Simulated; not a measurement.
Write a Python script for the Python package of the program (0.2.0) that makes an active-space calculation of ClGeHS, SMILES [SH][Ge][Cl]. Level of theory: SC-NEVPT2, def2-SVP basis, multiplicity 1.

```xyz
4

S    -0.1541    1.0323   -0.9863
Ge   -0.9562   -0.7603    0.0032
Cl    0.6879   -1.8802    0.7807
H     0.4780    1.5479    0.1820
```

`clgehs_cas.py`:
```python
'''Active-space calculation on ClGeHS.'''

import dft as az

GEOMETRY = '''
S    -0.15410    1.03230   -0.98630
Ge   -0.95620   -0.76030    0.00320
Cl    0.68790   -1.88020    0.78070
H     0.47800    1.54790    0.18200
'''

mol = az.Crystal.molecule()
for line in GEOMETRY.strip().splitlines():
    symbol, *xyz = line.split()
    mol = mol.atom(symbol, [float(v) for v in xyz])

base = mol.calculation().basis(gaussian='def2-SVP').correlation(active_electrons=6, active_orbitals=6)
for method in ['sc_nevpt2']:
    report = (base if method is None else base.correlation(method)).run(threads=1, pin='off').report
    space = report['configurations']
    state = space['states'][0]
    print(method or 'casscf', f'total {report["free_energy_ev"] / 27.211386246:.6f} Ha, active-space state {state["energy"]["hartree"]:.6f} Ha, mean field {report["reference_energy_ev"] / 27.211386246:.6f} Ha')
    print('  determinants', state['n_determinants'], ' natural occupations', [round(n, 3) for n in space['natural_occupations']])
print('effectively unpaired electrons, sum of min(n, 2 - n):', round(sum(min(n, 2 - n) for n in space['natural_occupations']), 3))
```

`python clgehs_cas.py` gives:
```text
RunWarning: the results are in doubt because another end's mean lies 0.306 eV lower, and its corrected mean 0.185 eV higher
sc_nevpt2 total -2932.963820 Ha, active-space state -2932.530384 Ha, mean field -2932.493551 Ha
  determinants 400  natural occupations [1.988, 1.98, 1.932, 0.065, 0.021, 0.014]
effectively unpaired electrons, sum of min(n, 2 - n): 0.2
```
(Warnings from the package without file and line.)

What to keep in mind:
- Total energies depend on the basis set; only differences at equal settings carry meaning.
- The geometry is a force-field or estimated start, not a minimum of this method, and the basis set is short of its limit. The active space starts as a window about the frontier orbitals and is then optimised, not chosen by chemistry.
- A lower CASSCF solution was found and passed over, so the printed active-space state isn't the lowest.
- Hardware and time: 29 s on 1 thread of Arm Neoverse V2, with other jobs on the host, peak memory 0.26 GiB.

(Lines on the test bed's own set-up are left out of the output.)
